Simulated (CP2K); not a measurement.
# SnH2OF (SMILES [O][SnH2][F]) at PM3, part 2 of 2

CP2K 2026.2.

## (3) The singlet anion at the same level

The input, calc.inp:

```
&GLOBAL
    PROJECT_NAME calc
    RUN_TYPE ENERGY_FORCE
    PRINT_LEVEL MEDIUM
&END

&FORCE_EVAL
    METHOD Quickstep
    &DFT
        CHARGE -1
        &QS
            METHOD PM3
            EPS_DEFAULT 1.0E-10
            &SE
                &COULOMB
                    CUTOFF [angstrom] 50
                    RC_RANGE [angstrom] 0
                &END
                &EXCHANGE
                    CUTOFF [angstrom] 50
                    RC_RANGE [angstrom] 0
                &END
            &END
        &END
        &POISSON
            PERIODIC NONE
            POISSON_SOLVER ANALYTIC
        &END
        ! self-consistent field
        &SCF
            SCF_GUESS ATOMIC
            EPS_SCF 1.0E-06
            MAX_SCF 30
            &OT
                MINIMIZER DIIS
                PRECONDITIONER FULL_ALL
            &END
            &OUTER_SCF
                EPS_SCF 1.0E-06
                MAX_SCF 8
            &END
        &END
        ! extra output
        &PRINT
            &MOMENTS
                PERIODIC F
                REFERENCE COM
                MAX_MOMENT 1
            &END
            &MO_CUBES
                NLUMO 1
                NHOMO -1
                WRITE_CUBE F
            &END
            &HIRSHFELD OFF
            &END
        &END
    &END
    ! atoms, cell and kinds
    &SUBSYS
        &CELL
            ABC 10.5 10.3 11.1
            PERIODIC NONE
        &END
        &COORD
            O      4.089705     6.151855     7.092925
            Sn     4.904125     5.645835     5.600945
            F      4.022475     6.301675     4.007075
            H      4.997545     3.998325     5.187135
            H      6.477525     6.206585     5.267645
        &END
    &END
    &PRINT
        &FORCES ON
        &END
    &END
&END
```

Run with:

```console
$ OMP_NUM_THREADS=1 cp2k.psmp calc.inp > calc.out
```

Log:

```text
CP2K| version string:                                       CP2K version 2026.2
 CP2K| Input file name                                                  calc.inp

 GLOBAL| Basis set file name                                           BASIS_SET
 GLOBAL| Potential file name                                           POTENTIAL
 GLOBAL| Coordinate file name                                      __STD_INPUT__
 GLOBAL| Method name                                                        CP2K
 GLOBAL| Project name                                                       calc
 GLOBAL| Run type                                                   ENERGY_FORCE
 GLOBAL| FFT library                                                       FFTW3
 GLOBAL| Diagonalization library                                       ScaLAPACK
 GLOBAL| Global print level                                               MEDIUM
 GLOBAL| Total number of message passing processes                             1
 GLOBAL| Number of threads for this process                                    1
 GLOBAL| CPU model name                                 Intel(R) Xeon(R) 6975P-C

 CELL| Volume [angstrom^3]:                                          1200.465000
 CELL| Vector a [angstrom]:      10.500     0.000     0.000   |a| =    10.500000
 CELL| Vector b [angstrom]:       0.000    10.300     0.000   |b| =    10.300000
 CELL| Vector c [angstrom]:       0.000     0.000    11.100   |c| =    11.100000
 CELL| Angle (b,c), alpha [degree]:                                    90.000000
 CELL| Angle (a,c), beta  [degree]:                                    90.000000
 CELL| Angle (a,b), gamma [degree]:                                    90.000000
 CELL| Numerically orthorhombic:                                             YES
 CELL| Periodicity                                                          NONE

 GENERATE|  Preliminary Number of Bonds generated:                             0
 GENERATE|  Achieved consistency in connectivity generation.

                                   2008 - 2015

 SEMIEMPIRICAL|                             Coulomb Integral cutoff/taper values
 SEMIEMPIRICAL| Cutoff [a.u.]                                             94.486
 SEMIEMPIRICAL| Taper  [a.u.]                                             94.486
 SEMIEMPIRICAL| Range  [a.u.]                                              0.000

 SEMIEMPIRICAL|                            Exchange Integral cutoff/taper values
 SEMIEMPIRICAL| Cutoff [a.u.]                                             94.486
 SEMIEMPIRICAL| Taper  [a.u.]                                             94.486
 SEMIEMPIRICAL| Range  [a.u.]                                              0.000

 ATOMIC KIND INFORMATION

  1. Atomic kind: O                                     Number of atoms:       1

     Orbital Basis Set                                             Oxygen_STO-6G

       Number of orbital shell sets:                                           2
       Number of orbital shells:                                               2
       Number of primitive Cartesian functions:                               12
       Number of Cartesian basis functions:                                    4
       Number of spherical basis functions:                                    4
       Norm type:                                                              2

     AE Potential information for                                         Oxygen
       Gaussian exponent of the core charge distribution:               3.753049
       Electronic configuration (s p d ...):                       2   4   0   0

  2. Atomic kind: Sn                                    Number of atoms:       1

     Orbital Basis Set                                                Tin_STO-6G

       Number of orbital shell sets:                                           2
       Number of orbital shells:                                               2
       Number of primitive Cartesian functions:                               12
       Number of Cartesian basis functions:                                    4
       Number of spherical basis functions:                                    4
       Norm type:                                                              2

     AE Potential information for                                            Tin
       Gaussian exponent of the core charge distribution:               1.005986
       Electronic configuration (s p d ...):                       2   2   0   0

  3. Atomic kind: F                                     Number of atoms:       1

     Orbital Basis Set                                           Fluorine_STO-6G

       Number of orbital shell sets:                                           2
       Number of orbital shells:                                               2
       Number of primitive Cartesian functions:                               12
       Number of Cartesian basis functions:                                    4
       Number of spherical basis functions:                                    4
       Norm type:                                                              2

     AE Potential information for                                       Fluorine
       Gaussian exponent of the core charge distribution:               3.858025
       Electronic configuration (s p d ...):                       2   5   0   0

  4. Atomic kind: H                                     Number of atoms:       2

     Orbital Basis Set                                           Hydrogen_STO-6G

       Number of orbital shell sets:                                           1
       Number of orbital shells:                                               1
       Number of primitive Cartesian functions:                                6
       Number of Cartesian basis functions:                                    1
       Number of spherical basis functions:                                    1
       Norm type:                                                              2

     AE Potential information for                                       Hydrogen
       Gaussian exponent of the core charge distribution:              12.500000
       Electronic configuration (s p d ...):                       1   0   0   0

 MOLECULE KIND INFORMATION

 All atoms are their own molecule, skipping detailed information

 TOTAL NUMBERS AND MAXIMUM NUMBERS

  Total number of            - Atomic kinds:                                   4
                             - Atoms:                                          5
                             - Shell sets:                                     8
                             - Shells:                                         8
                             - Primitive Cartesian functions:                 48
                             - Cartesian basis functions:                     14
                             - Spherical basis functions:                     14

  Maximum angular momentum of the orbital basis functions:                     1

 MODULE QUICKSTEP: ATOMIC COORDINATES IN ANGSTROM

   Atom Kind Element         X             Y             Z       Z(eff)     Mass
      1    1 O     8      4.089705      6.151855      7.092925   6.0000  15.9994
      2    2 Sn   50      4.904125      5.645835      5.600945   4.0000 118.7100
      3    3 F     9      4.022475      6.301675      4.007075   7.0000  18.9984
      4    4 H     1      4.997545      3.998325      5.187135   1.0000   1.0079
      5    4 H     1      6.477525      6.206585      5.267645   1.0000   1.0079

 SCF PARAMETERS         Density guess:                                    ATOMIC
                        --------------------------------------------------------
                        max_scf:                                              30
                        max_scf_history:                                       0
                        max_diis:                                              4
                        --------------------------------------------------------
                        eps_scf:                                        1.00E-06
                        eps_scf_history:                                0.00E+00
                        eps_diis:                                       0.00E+00
                        eps_eigval:                                     1.00E-05
                        --------------------------------------------------------
                        level_shift [a.u.]:                             0.000000
                        --------------------------------------------------------
                        Outer loop SCF in use
                        No variables optimised in outer loop
                        eps_scf                                         1.00E-06
                        max_scf                                                8
                        No outer loop optimization
                        step_size                                       5.00E-01

 PW_GRID| Information for grid number                                          1
 PW_GRID| Cutoff [a.u.]                                                      1.0
 PW_GRID| spherical cutoff:                                                   NO
 PW_GRID|   Bounds   1             -4       4                Points:           9
 PW_GRID|   Bounds   2             -4       4                Points:           9
 PW_GRID|   Bounds   3             -4       4                Points:           9
 PW_GRID| Volume element (a.u.^3)   11.11         Volume (a.u.^3)      8101.1395
 PW_GRID| Grid span                                                    FULLSPACE

 POISSON| Solver                                                        ANALYTIC
 POISSON| Periodicity                                                       NONE

 Extrapolation method: initial_guess

 Number of electrons:                                                         20
 Number of occupied orbitals:                                                 10
 Number of molecular orbitals:                                                10

 Number of orbital functions:                                                 14
 Number of independent orbital functions:                                     14

 SCF WAVEFUNCTION OPTIMIZATION

  ----------------------------------- OT ---------------------------------------
  Minimizer      : DIIS                : direct inversion
                                         in the iterative subspace
                                         using   7 DIIS vectors
                                         safer DIIS on
  Preconditioner : FULL_ALL            : diagonalization, state selective
  Precond_solver : DEFAULT
  stepsize       :    0.15000000                  energy_gap     :    0.08000000
  eps_taylor     :   0.10000E-15                  max_taylor     :             4
  ----------------------------------- OT ---------------------------------------

  Step     Update method      Time    Convergence         Total energy    Change
  ------------------------------------------------------------------------------
     1 OT DIIS     0.15E+00    0.0     0.25418980       -29.5085020152 -2.95E+01
     2 OT DIIS     0.15E+00    0.0     0.15407165       -30.7164231470 -1.21E+00
     3 OT DIIS     0.15E+00    0.0     0.07902465       -31.0124785148 -2.96E-01
     4 OT DIIS     0.15E+00    0.0     0.09218735       -31.0414011487 -2.89E-02
     5 OT DIIS     0.15E+00    0.0     0.05370430       -31.0856983299 -4.43E-02
     6 OT DIIS     0.15E+00    0.0     0.04490622       -31.0903607688 -4.66E-03
     7 OT DIIS     0.15E+00    0.0     0.01951877       -31.1025661191 -1.22E-02
     8 OT DIIS     0.15E+00    0.0     0.00620293       -31.1050059841 -2.44E-03
     9 OT DIIS     0.15E+00    0.0     0.00379454       -31.1054994255 -4.93E-04
    10 OT DIIS     0.15E+00    0.0     0.00173833       -31.1056046737 -1.05E-04
    11 OT DIIS     0.15E+00    0.0     0.00083098       -31.1056307631 -2.61E-05
    12 OT DIIS     0.15E+00    0.0     0.00046521       -31.1056424181 -1.17E-05
    13 OT DIIS     0.15E+00    0.0     0.00028531       -31.1056478716 -5.45E-06
    14 OT DIIS     0.15E+00    0.0     0.00011555       -31.1056498057 -1.93E-06
    15 OT DIIS     0.15E+00    0.0     0.00005473       -31.1056501861 -3.80E-07
    16 OT DIIS     0.15E+00    0.0     0.00003250       -31.1056502694 -8.33E-08
    17 OT DIIS     0.15E+00    0.0     0.00003077       -31.1056502965 -2.71E-08
    18 OT DIIS     0.15E+00    0.0     0.00001886       -31.1056503054 -8.83E-09
    19 OT DIIS     0.15E+00    0.0     0.00001242       -31.1056503107 -5.29E-09
    20 OT DIIS     0.15E+00    0.0     0.00000785       -31.1056503127 -2.02E-09
    21 OT DIIS     0.15E+00    0.0     0.00000496       -31.1056503136 -9.64E-10
    22 OT DIIS     0.15E+00    0.0     0.00000308       -31.1056503141 -4.83E-10
    23 OT DIIS     0.15E+00    0.0     0.00000172       -31.1056503143 -1.83E-10
    24 OT DIIS     0.15E+00    0.0     0.00000106       -31.1056503144 -6.10E-11
    25 OT DIIS     0.15E+00    0.0     0.00000079       -31.1056503144 -2.24E-11

  *** SCF run converged in    25 steps ***

  Core-core repulsion energy [eV]:                            711.30440384735891
  Core Hamiltonian energy [eV]:                             -1475.93072422013392
  Two-electron integral energy [eV]:                         -163.60294087935424
  Electronic energy [eV]:                                   -1557.73219465981106

  Total energy [eV]:                                         -846.42779081245214

  Atomic reference energy [eV]:                               842.94526768211608
  Heat of formation [kcal/mol]:                               -80.30889758566866

  outer SCF iter =    1 RMS gradient =   0.79E-06 energy =        -31.1056503144
  outer SCF loop converged in   1 iterations or   25 steps

 POPULATION ANALYSIS

  # Atom   Element   Kind        Atomic population                    Net charge
       1      O         1                 6.883243                     -0.883243
       2      Sn        2                 2.872501                      1.127499
       3      F         3                 7.503910                     -0.503910
       4      H         4                 1.369908                     -0.369908
       5      H         4                 1.370437                     -0.370437
 # Total charge                          20.000000                     -1.000000

 SE_DIPOLE| Dipole type                                             non-periodic
 SE_DIPOLE| Moment [a.u.]          -0.80102294       0.54119854       0.71098908
 SE_DIPOLE| Moment [Debye]         -2.03599703       1.37558934       1.80715380
 SE_DIPOLE| Derivative [a.u.]       0.00000000       0.00000000       0.00000000

 *** WARNING in qs_scf_post_se.F:140 :: Printing of MO cube files not ***
 *** implemented for Semi-Empirical method.                           ***

 ENERGY| Total FORCE_EVAL ( QS ) energy [hartree]            -31.105650314388193

 FORCES| Atomic forces [hartree/bohr]
 FORCES|   Atom     x               y               z               |f|
 FORCES|      1 -5.88090845E-02  3.62870066E-02  1.04717828E-01   1.25463456E-01
 FORCES|      2  6.88493445E-02 -4.25664362E-02 -9.37208934E-02   1.23837553E-01
 FORCES|      3 -9.27103107E-03  6.53140759E-03 -1.26706400E-02   1.70046000E-02
 FORCES|      4  5.63356373E-04  1.22046609E-03  8.61287171E-04   1.59647219E-03
 FORCES|      5 -1.33258526E-03 -1.47244413E-03  8.12417793E-04   2.14566956E-03
 FORCES| Sum    -5.55111512E-17 -8.32667268E-17 -4.92661467E-16
 FORCES| Total atomic force                                       5.02722744E-16

 MEMORY| Estimated peak process memory [MiB]                                 188

 -------------------------------------------------------------------------------
 ----                             MULTIGRID INFO                            ----
 -------------------------------------------------------------------------------
 total grid count     :          1806              cutoff [a.u.]            1.00

 -------------------------------------------------------------------------------
 -                                                                             -
 -                                T I M I N G                                  -
 -                                                                             -
 -------------------------------------------------------------------------------
 SUBROUTINE                       CALLS  ASD         SELF TIME        TOTAL TIME
                                MAXIMUM       AVERAGE  MAXIMUM  AVERAGE  MAXIMUM
 CP2K                                 1  1.0    0.003    0.003    0.135    0.135
 qs_forces                            1  2.0    0.000    0.000    0.128    0.128
 qs_energies                          1  3.0    0.000    0.000    0.127    0.127
 scf_env_do_scf                       1  4.0    0.000    0.000    0.126    0.126
 scf_env_do_scf_inner_loop           25  5.0    0.001    0.001    0.122    0.122
 qs_scf_new_mos                      25  6.0    0.000    0.000    0.112    0.112
 qs_scf_loop_do_ot                   25  7.0    0.000    0.000    0.112    0.112
 ot_scf_mini                         25  8.0    0.000    0.000    0.107    0.107
 dbcsr_multiply_generic             557 11.3    0.006    0.006    0.098    0.098
 ot_mini                             25  9.0    0.000    0.000    0.072    0.072
 qs_ot_get_derivative                25 10.0    0.000    0.000    0.058    0.058
 make_m2s                          1114 12.3    0.003    0.003    0.050    0.050
 qs_ot_get_derivative_diag           24 11.0    0.000    0.000    0.044    0.044
 make_images                       1114 13.3    0.007    0.007    0.031    0.031
 qs_ot_get_p                         26  8.9    0.000    0.000    0.026    0.026
 -------------------------------------------------------------------------------

 -------------------------------------------------------------------------------
```

Wall time 0.96 s (1 thread of Intel Xeon 6975P-C (Granite Rapids), shared host); peak memory 0.18 GiB.

## (4) Summary of results

This closing draws on all 2 parts.

Level: PM3.

| quantity | value |
| --- | --- |
| doublet SnH2OF: total energy | -30.98230 Eh |
| doublet SnH2OF: dipole moment | 2.41 D |
| doublet SnH2OF: HOMO energy (highest over α and β) | -12.38 eV |
| doublet SnH2OF: LUMO energy (lowest over α and β) | -2.40 eV |
| doublet SnH2OF: heat of formation at this unrelaxed shape | -2.9 kcal/mol |
| doublet SnH2OF: largest force on an atom | 10.061 eV/Å |
| singlet anion: total energy | -31.10565 Eh |
| singlet anion: heat of formation at this unrelaxed shape | -80.3 kcal/mol |
| singlet anion: largest force on an atom | 6.452 eV/Å |
| vertical electron affinity (to the singlet anion) | 3.357 eV |

At fixed nuclei the extra electron is bound by 3.36 eV (77 kcal/mol). A minimal valence basis can't be trusted even for the sign of an electron affinity.
